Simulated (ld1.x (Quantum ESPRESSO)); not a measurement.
# A PAW potential for Hg, from input to tests, part 2 of 2

Do these settings give a usable potential? It is generated, then checked for transferability, scattering, ghosts and hardness.

ld1.x (Quantum ESPRESSO) 7.5; LDA (PW92), scalar-relativistic. Earlier steps stand in the parts before.

### Step 3. Configuration tests

Input file Hg.test.in:

```
 &input
   title='Hg', zed=80., rel=1, dft='PW', iswitch=2,
   config='[Xe] 4f14 5d10 6s1.75 6p0.25'
 /
 &test
   file_pseudo='Hg.UPF', nconf=10,
   configts(1)='5d10 6s1.75 6p0.25',
   configts(2)='5d10 6s2 6p0',
   configts(3)='5d10 6s1 6p0',
   configts(4)='5d10 6s0 6p0',
   configts(5)='5d10 6s0 6p2',
   configts(6)='5d9 6s0 6p0',
   configts(7)='5d9 6s2 6p0',
   configts(8)='5d10 6s0 6p1',
   configts(9)='5d10 6s1.75 6p0.25', lsdts(9)=1,
   configts(10)='5d10 6s1 6p0', lsdts(10)=1
 /
```

On the command line:

```sh
ld1.x < Hg.test.in > Hg.test.out
```

Hg.test.out, the pseudopotential blocks, each with the warnings that came before it:

```text
     ---------------------- Testing the pseudopotential ----------------------

     Hg
     scalar relativistic calculation

     atomic number is 80.00   valence charge is 12.00
     dft =SLA  PW   NOGX NOGC   lsd =0 sic =0 latt =0  beta=0.20 tr2=1.0E-14
     mesh =1279 r(mesh) =  98.78773 xmin = -7.00 dx = 0.01250

     n l     nl             e AE (Ry)        e PS (Ry)    De AE-PS (Ry)
     3 2     5D   1(10.00)       -0.78244       -0.78243       -0.00000
     1 0     6S   1( 1.75)       -0.55578       -0.55578        0.00000
     2 1     6P   1( 0.25)       -0.11197       -0.11197       -0.00000

     eps = 1.5E-15  iter =  4

     Etot =  -39223.838335 Ry,  -19611.919167 Ha, -533667.507487 eV
     Etotps =  -783.417518 Ry,    -391.708759 Ha,  -10658.938343 eV

     Ekin =     193.131270 Ry,      96.565635 Ha,    2627.684795 eV
     Encl =    -335.106690 Ry,    -167.553345 Ha,   -4559.358781 eV
     Ehrt =      77.725833 Ry,      38.862916 Ha,    1057.513831 eV
     Ecxc =    -719.167932 Ry,    -359.583966 Ha,   -9784.778188 eV
     (Ecc =      -4.055661 Ry,      -2.027830 Ha,     -55.180079 eV)

     ---------------------- End of pseudopotential test ----------------------

     ---------------------- Testing the pseudopotential ----------------------

     Hg
     [...]
     n l     nl             e AE (Ry)        e PS (Ry)    De AE-PS (Ry)
     3 2     5D   1(10.00)       -0.74006       -0.74005       -0.00001
     1 0     6S   1( 2.00)       -0.52392       -0.52391       -0.00001
     2 1     6P   1( 0.00)       -0.08699       -0.08699       -0.00000

     eps = 6.2E-15  iter =  9

     Etot =  -39223.948284 Ry,  -19611.974142 Ha, -533669.003419 eV
     Etotps =  -783.527495 Ry,    -391.763748 Ha,  -10660.434651 eV
     dEtot_ae =      -0.109949 Ry
     dEtot_ps =      -0.109977 Ry,   Delta E=       0.000028 Ry

     [...]
     ---------------------- End of pseudopotential test ----------------------

     ---------------------- Testing the pseudopotential ----------------------

     Hg
     [...]
     n l     nl             e AE (Ry)        e PS (Ry)    De AE-PS (Ry)
     3 2     5D   1(10.00)       -1.40398       -1.40381       -0.00017
     1 0     6S   1( 1.00)       -1.11022       -1.11028        0.00005
     2 1     6P   1( 0.00)       -0.56391       -0.56399        0.00008

     eps = 2.0E-16  iter =  9

     Etot =  -39223.136733 Ry,  -19611.568366 Ha, -533657.961707 eV
     Etotps =  -782.715643 Ry,    -391.357822 Ha,  -10649.388842 eV
     dEtot_ae =       0.701602 Ry
     dEtot_ps =       0.701875 Ry,   Delta E=      -0.000274 Ry

     [...]
     ---------------------- End of pseudopotential test ----------------------

     ---------------------- Testing the pseudopotential ----------------------

     Hg
     [...]
     n l     nl             e AE (Ry)        e PS (Ry)    De AE-PS (Ry)
     3 2     5D   1(10.00)       -2.13698       -2.13738        0.00040
     1 0     6S   1( 0.00)       -1.74780       -1.74800        0.00019
     2 1     6P   1( 0.00)       -1.10672       -1.10721        0.00049

     eps = 5.7E-16  iter =  7

     Etot =  -39221.711551 Ry,  -19610.855775 Ha, -533638.571119 eV
     Etotps =  -781.289873 Ry,    -390.644937 Ha,  -10629.990258 eV
     dEtot_ae =       2.126784 Ry
     dEtot_ps =       2.127645 Ry,   Delta E=      -0.000861 Ry

     [...]
     ---------------------- End of pseudopotential test ----------------------

     ---------------------- Testing the pseudopotential ----------------------

     Hg
     [...]
     n l     nl             e AE (Ry)        e PS (Ry)    De AE-PS (Ry)
     3 2     5D   1(10.00)       -1.02578       -1.02560       -0.00017
     1 0     6S   1( 0.00)       -0.72918       -0.72907       -0.00011
     2 1     6P   1( 2.00)       -0.22495       -0.22489       -0.00006

     eps = 7.8E-15  iter = 13

     Etot =  -39223.007441 Ry,  -19611.503721 Ha, -533656.202605 eV
     Etotps =  -782.586414 Ry,    -391.293207 Ha,  -10647.630595 eV
     dEtot_ae =       0.830893 Ry
     dEtot_ps =       0.831104 Ry,   Delta E=      -0.000211 Ry

     [...]
     ---------------------- End of pseudopotential test ----------------------

     BEWARE! Errors in PS-KS equations
     Warning: n=1, l=0 expected 0 nodes, found 3
     Warning: n=2, l=1 expected 0 nodes, found 3
     Warning: n=3, l=2 expected 0 nodes, found 1
     ---------------------- Testing the pseudopotential ----------------------

     Hg
     [...]
     n l     nl             e AE (Ry)        e PS (Ry)    De AE-PS (Ry)
     3 2     5D   1( 9.00)       -3.14326       -3.14326        0.00000
     1 0     6S   1( 0.00)       -2.54201       -2.54201        0.00000
     2 1     6P   1( 0.00)       -1.78597       -1.78597        0.00000

     eps = 1.6E-29  iter =  3

     Etot =  -39219.079082 Ry,  -19609.539541 Ha, -533602.754555 eV
     Etotps =  -727.109100 Ry,    -363.554550 Ha,   -9892.823286 eV
     dEtot_ae =       4.759253 Ry
     dEtot_ps =      56.308418 Ry,   Delta E=     -51.549165 Ry

     [...]
     ---------------------- End of pseudopotential test ----------------------

     ---------------------- Testing the pseudopotential ----------------------

     Hg
     [...]
     n l     nl             e AE (Ry)        e PS (Ry)    De AE-PS (Ry)
     3 2     5D   1( 9.00)       -1.59336       -1.59946        0.00610  !
     1 0     6S   1( 2.00)       -1.19602       -1.19657        0.00055
     2 1     6P   1( 0.00)       -0.61435       -0.61435        0.00000

     eps = 8.5E-15  iter = 11

     Etot =  -39222.791841 Ry,  -19611.395921 Ha, -533653.269221 eV
     Etotps =  -782.368198 Ry,    -391.184099 Ha,  -10644.661606 eV
     dEtot_ae =       1.046493 Ry
     dEtot_ps =       1.049321 Ry,   Delta E=      -0.002828 Ry

     [...]
     ---------------------- End of pseudopotential test ----------------------

     ---------------------- Testing the pseudopotential ----------------------

     Hg
     [...]
     n l     nl             e AE (Ry)        e PS (Ry)    De AE-PS (Ry)
     3 2     5D   1(10.00)       -1.53249       -1.53216       -0.00033
     1 0     6S   1( 0.00)       -1.20284       -1.20271       -0.00013
     2 1     6P   1( 1.00)       -0.63881       -0.63880       -0.00000

     eps = 5.6E-15  iter = 10

     Etot =  -39222.582579 Ry,  -19611.291290 Ha, -533650.422062 eV
     Etotps =  -782.161446 Ry,    -391.080723 Ha,  -10641.848613 eV
     dEtot_ae =       1.255756 Ry
     dEtot_ps =       1.256072 Ry,   Delta E=      -0.000316 Ry

     [...]
     ---------------------- End of pseudopotential test ----------------------

     ---------------------- Testing the pseudopotential ----------------------

     Hg
     [...]
     n l     nl             e AE (Ry)        e PS (Ry)    De AE-PS (Ry)
     3 2     5D   1( 5.00)       -0.78443       -0.78443       -0.00000
     1 0     6S   1( 1.00)       -0.56344       -0.56343       -0.00001
     2 1     6P   1( 0.25)       -0.11921       -0.11921       -0.00000
     3 2     5D   2( 5.00)       -0.77846       -0.77846        0.00000
     1 0     6S   2( 0.75)       -0.54601       -0.54604        0.00003
     2 1     6P   2( 0.00)       -0.10248       -0.10249        0.00001

     eps = 4.3E-16  iter =  9

     Etot =  -39223.840464 Ry,  -19611.920232 Ha, -533667.536458 eV
     Etotps =  -783.419643 Ry,    -391.709821 Ha,  -10658.967247 eV
     dEtot_ae =      -0.002129 Ry
     dEtot_ps =      -0.002124 Ry,   Delta E=      -0.000005 Ry

     [...]
     ---------------------- End of pseudopotential test ----------------------

     ---------------------- Testing the pseudopotential ----------------------

     Hg
     [...]
     n l     nl             e AE (Ry)        e PS (Ry)    De AE-PS (Ry)
     3 2     5D   1( 5.00)       -1.41278       -1.41261       -0.00017
     1 0     6S   1( 1.00)       -1.13310       -1.13307       -0.00003
     2 1     6P   1( 0.00)       -0.58356       -0.58360        0.00004
     3 2     5D   2( 5.00)       -1.39158       -1.39146       -0.00012
     1 0     6S   2( 0.00)       -1.08173       -1.08192        0.00019
     2 1     6P   2( 0.00)       -0.53848       -0.53863        0.00016

     eps = 2.9E-16  iter = 11

     Etot =  -39223.149479 Ry,  -19611.574739 Ha, -533658.135126 eV
     Etotps =  -782.728335 Ry,    -391.364167 Ha,  -10649.561525 eV
     dEtot_ae =       0.688856 Ry
     dEtot_ps =       0.689183 Ry,   Delta E=      -0.000328 Ry

     [...]
     ---------------------- End of pseudopotential test ----------------------
```

1 test gave no usable energy difference (5d9 6s0 6p0).

Excitation and ionisation energies from 5d10 6s1.75 6p0.25, with the error of the potential. Spin-polarised rows fill open shells by Hund's rule and count from the unpolarised reference.

```tsv
valence configuration	charge	ΔE all-electron (eV)	error AE − PS (meV)
5d10 6s2 6p0	0	-1.496	+0.4
5d10 6s1 6p0	+1	9.546	-3.7
5d10 6s0 6p0	+2	28.936	-12
5d10 6s0 6p2	0	11.305	-2.9
5d9 6s2 6p0	+1	14.238	-38
5d10 6s0 6p1	+1	17.085	-4.3
5d10 6s1.75 6p0.25 (spin-polarised)	0	-0.029	-0.1
5d10 6s1 6p0 (spin-polarised)	+1	9.372	-4.5
```

### Step 4. Does it scatter like the atom?

Taken from the files of the generation run. The phase is arctan(r·u′/u) with u = r·R, unwrapped, with energies in Ry. A pole is an energy at which the radial function vanishes at the test radius. The pseudo phase is shifted by a multiple of π to meet the all-electron one at the reference energy. Levels narrower than the energy grid can be missing from the poles. Left out: d, where the overlap operator is not positive , so their phases aren't trusted. The last column is the largest difference on the grid between −1 and +1 Ry.

| channel | radius (bohr) | reference (Ry) | poles AE | poles PS | window around the reference with phases within 0.05 rad (Ry) | largest difference near zero (rad) |
| --- | --- | --- | --- | --- | --- | --- |
| s | 2.65 | -0.56 | 1.09 | -2.17, 1.09 | -2.2 to 4.7 | 0.000 |
| p | 2.65 | -0.11 | 2.77 | 1.35, 2.77 | below 1.3 | 0.007 |

Phases (rad) along the scan:

| E (Ry) | p AE | p PS | s AE | s PS |
| --- | --- | --- | --- | --- |
| -3.00 | 1.335 | 1.331 | 1.295 | 4.436 |
| -2.52 | 1.308 | 1.305 | 1.250 | 4.391 |
| -2.04 | 1.272 | 1.270 | 1.177 | 1.179 |
| -1.56 | 1.219 | 1.217 | 1.032 | 1.032 |
| -1.08 | 1.132 | 1.131 | 0.632 | 0.632 |
| -0.60 | 0.965 | 0.964 | -0.525 | -0.525 |
| -0.12 | 0.546 | 0.546 | -1.215 | -1.215 |
| 0.36 | -0.425 | -0.428 | -1.431 | -1.431 |
| 0.84 | -1.086 | -1.093 | -1.534 | -1.534 |
| 1.32 | -1.332 | -1.374 | -1.599 | -1.599 |
| 1.80 | -1.449 | -4.589 | -1.649 | -1.649 |
| 2.28 | -1.520 | -4.661 | -1.696 | -1.696 |
| 2.76 | -1.570 | -4.711 | -1.748 | -1.748 |
| 3.24 | -1.611 | -4.752 | -1.813 | -1.814 |
| 3.72 | -1.648 | -4.788 | -1.914 | -1.916 |
| 4.20 | -1.686 | -4.824 | -2.104 | -2.114 |
| 4.68 | -1.731 | -4.865 | -2.583 | -2.635 |

### Step 5. Cutoff and ghost test in a Bessel basis

A separate test, outside the generator: the pseudo-atom's Hamiltonian at the reference potential is diagonalised in spherical Bessel functions j_l(qr) that vanish at 20 bohr, with q² up to the cutoff.

No cutoffs are read. The overlap operator is not positive in d (lowest eigenvalue -0.001), so the test is not defined there. Ghost test: ghost state, bound below the all-electron valence or empty levels of the same l: s at -28.8 eV (d not tested).

### Step 6. Outcome

The summary covers parts 1 to 2.

```
                                                quantity                                       value
                                                 cutoffs                              not determined
                                            bound ghosts                              s at -28.80 eV
         largest test error (AE − PS), unpolarised tests  -38 meV, for 5d9 6s2 6p0 (1 test unsolved)
largest phase difference near zero energy, channels read                                   0.007 rad
         lowest eigenvalue of the overlap (Bessel basis)                                  -0.001 (d)
```

**Reading.** A bound ghost (s) makes it unfit for use: electrons can fall into a state that the atom doesn't have. The overlap operator is not positive definite in d, so a plane-wave run would break down once the basis is large enough. By total energies transferability is fair where solved: the largest error is 38 meV on 14.2 eV, for 5d9 6s2 6p0. Of the tests 1 gave no usable energy difference, which is a warning in itself. No cutoffs are read. Near zero energy the phases of the channels with partial waves that could be evaluated agree within 0.007 rad. The pseudo curves have poles with no partner nearby in the atom's: s at -2.17 Ry, p at 1.35 Ry. At positive energy that is a spurious or a displaced resonance.

Time and hardware: the run behind this took 3 s of wall time on one thread of Arm Neoverse V1. The machine was shared with other jobs.
